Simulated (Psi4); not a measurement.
# CH2InN (SMILES N#[C][InH2]): HF/def2-TZVP (core potential, sweep point 3)

What is the energy change on altering one bond length of CH2InN at HF/def2-TZVP (core potential, sweep point 3)? The job is set up through a Python script.

Program for the calculation: Psi4 1.11.

## Step 1: The system as given

The species is CH2InN (5 atoms), meant as a singlet with charge 0. SMILES: `N#[C][InH2]`. The shape is that of a PBE0-D4/def2-TZVP optimisation.

Bond lengths: N1–C2 1.154 Å, C2–In3 2.136 Å, In3–H4 1.704 Å, In3–H5 1.704 Å. Angles: N1–C2–In3 180.0°, C2–In3–H4 114.3°, C2–In3–H5 114.4°, H4–In3–H5 131.3°.

## Step 2: The energy at HF/def2-TZVP (core potential, sweep point 3)

Contents of job.py:

```python
import psi4

psi4.set_memory('1600 MB')
psi4.set_num_threads(1)
psi4.core.set_output_file('run.log', False)

geom = psi4.geometry("""
0 1
N      0.27382132    -3.61410121     3.00844399
C      0.15533549    -1.94906352     1.60418851
In    -0.06349480     1.13251287    -0.99399594
H     -1.93281188     0.57825619    -3.55627559
H      1.66163618     3.71350081    -0.14059562
units bohr
symmetry c1
""")

psi4.set_options({
    'puream': True,
    'scf_type': 'pk',
})

result, w = psi4.energy('scf/def2-TZVP', molecule=geom, return_wfn=True)
print(f'scf/def2-TZVP energy: {result:.10f} Eh')
```

Run with:

```console
python job.py
```

run.log:

```text
[...]
    !!!  WARNING: ECP capability is in beta. Please check occupations closely.  !!!
[...]
  Running in c1 symmetry.
[...]
  Nuclear repulsion =   91.016401324794174
[...]
  Multiplicity = 1
[...]
  Nalpha       = 18
  Nbeta        = 18
[...]
    Number of basis functions: 124
[...]
   @RHF iter   1:  -282.64577659119385   -1.80184e+00   2.97218e-03 DIIS/ADIIS
[...]
   @RHF iter   9:  -282.70225554313288   -1.19186e-07   6.56402e-07 DIIS
[...]
    Orbital Energies [Eh]
    ---------------------
    Doubly Occupied:
       1A    -15.561274     2A    -11.236486     3A     -5.424536
       4A     -3.686388     5A     -3.677658     6A     -3.675513
       7A     -1.199899     8A     -1.075625     9A     -1.068425
      10A     -1.066602    11A     -1.065172    12A     -1.061715
      13A     -0.665919    14A     -0.560827    15A     -0.483524
      16A     -0.473161    17A     -0.460817    18A     -0.438245
[...]
  @RHF Final Energy:  -282.70225554313288
   => Energetics <=
    Nuclear Repulsion Energy =             91.0164013247941739
    One-Electron Energy =                -641.6737070642720937
    Two-Electron Energy =                 267.9550501963450415
    Total Energy =                       -282.7022555431328783
[...]
 Multipole Moments:
 ------------------------------------------------------------------------------------
     Multipole            Electronic (a.u.)      Nuclear  (a.u.)        Total (a.u.)
 ------------------------------------------------------------------------------------
 L = 1.  Multiply by 2.5417464519 to convert [e a0] to [Debye]
 Dipole X            :         -1.8150823            1.7154038           -0.0996784
 Dipole Y            :         25.5510581          -24.1470439            1.4040142
 Dipole Z            :        -21.5444144           20.3605645           -1.1838500
 Magnitude           :                                                    1.8392097
[...]
```

Standard output:

```text
scf/def2-TZVP energy: -282.7022555431 Eh
```

Run time: 5.4 s. Hardware: 1 thread of Intel Xeon Platinum 8488C (Sapphire Rapids), shared host; peak memory 0.65 GiB.

## Step 3: The distorted shape at the same level

Contents of calc.py:

```python
import psi4

psi4.set_memory('1600 MB')
psi4.set_num_threads(1)
psi4.set_output_file('output.dat', False)

molecule = psi4.geometry("""
N      0.64770174    -3.50324421     3.52092260
C      0.52921591    -1.83820652     2.11666711
In     0.31038563     1.24336987    -0.48151733
H     -1.93281188     0.57825619    -3.55627559
H      2.03551661     3.82435781     0.37188298
units au
symmetry c1
""")

psi4.set_options(dict(basis='def2-TZVP', puream=True, scf_type='pk'))

energy_value, wavefunction = psi4.energy("hf", return_wfn=True)
print('E =', round(energy_value, 9))
for k, v in sorted(psi4.core.scalar_variables().items()):
    print(f'{k:45s} {v:18.10f}')
```

Run with:

```console
python calc.py
```

output.dat:

```text
[...]
    !!!  WARNING: ECP capability is in beta. Please check occupations closely.  !!!
[...]
  Running in c1 symmetry.
[...]
  Nuclear repulsion =   89.788354773575321
[...]
  Multiplicity = 1
[...]
  Nalpha       = 18
  Nbeta        = 18
[...]
    Number of basis functions: 124
[...]
   @RHF iter   1:  -282.62793999614632   -1.85685e+00   2.93344e-03 ADIIS/DIIS
[...]
   @RHF iter   9:  -282.68344212819335   -1.31183e-07   6.47537e-07 DIIS
[...]
    Orbital Energies [Eh]
    ---------------------
    Doubly Occupied:
       1A    -15.566987     2A    -11.242569     3A     -5.434543
       4A     -3.696837     5A     -3.688021     6A     -3.685567
       7A     -1.205027     8A     -1.085126     9A     -1.078456
      10A     -1.075539    11A     -1.075310    12A     -1.068556
      13A     -0.666738    14A     -0.558775    15A     -0.485043
      16A     -0.468952    17A     -0.465807    18A     -0.417316
[...]
  @RHF Final Energy:  -282.68344212819335
   => Energetics <=
    Nuclear Repulsion Energy =             89.7883547735753211
    One-Electron Energy =                -639.0132025494071968
    Two-Electron Energy =                 266.5414056476385554
    Total Energy =                       -282.6834421281933487
[...]
 Multipole Moments:
 ------------------------------------------------------------------------------------
     Multipole            Electronic (a.u.)      Nuclear  (a.u.)        Total (a.u.)
 ------------------------------------------------------------------------------------
 L = 1.  Multiply by 2.5417464519 to convert [e a0] to [Debye]
 Dipole X            :         -1.3736673            1.4364350            0.0627677
 Dipole Y            :         25.6580068          -24.2297592            1.4282476
 Dipole Z            :        -20.9218763           19.9781814           -0.9436949
 Magnitude           :                                                    1.7130065
[...]
```

Standard output:

```text
E = -282.683442128
CURRENT ENERGY                                   -282.6834421282
CURRENT REFERENCE ENERGY                         -282.6834421282
DD SOLVATION ENERGY                                 0.0000000000
HF KINETIC ENERGY                                 166.7266476184
HF POTENTIAL ENERGY                              -449.4100897466
HF TOTAL ENERGY                                  -282.6834421282
HF VIRIAL RATIO                                     2.6954904700
NUCLEAR REPULSION ENERGY                           89.7883547736
ONE-ELECTRON ENERGY                              -639.0132025494
PCM POLARIZATION ENERGY                             0.0000000000
PE ENERGY                                           0.0000000000
SCF ITERATION ENERGY                             -282.6834421282
SCF ITERATIONS                                      9.0000000000
SCF TOTAL ENERGY                                 -282.6834421282
TWO-ELECTRON ENERGY                               266.5414056476
```

Run time: 5.1 s. Hardware: 1 thread of Intel Xeon Platinum 8488C (Sapphire Rapids), shared host; peak memory 0.65 GiB.

## Step 4: Outcome

Level: HF/def2-TZVP (core potential, sweep point 3).

| quantity | value |
| --- | --- |
| first shape: total energy | -282.70226 Eh |
| first shape: dipole moment | 4.67 D |
| first shape: HOMO energy | -11.93 eV |
| first shape: LUMO energy | -0.09 eV |
| first shape: HOMO–LUMO gap | 11.83 eV |
| distorted shape: total energy | -282.68344 Eh |
| distorted shape: dipole moment | 4.35 D |
| distorted shape: HOMO energy | -11.36 eV |
| distorted shape: LUMO energy | -0.17 eV |
| distorted shape: HOMO–LUMO gap | 11.19 eV |
| energy change with the In3–H4 bond stretched from 1.704 to 2.045 Å | 0.512 eV |

In words: With the In3–H4 bond stretched from 1.704 to 2.045 Å the energy rises by 0.51 eV (11.8 kcal/mol). The first shape isn't relaxed at this level, so the change isn't measured from a minimum.
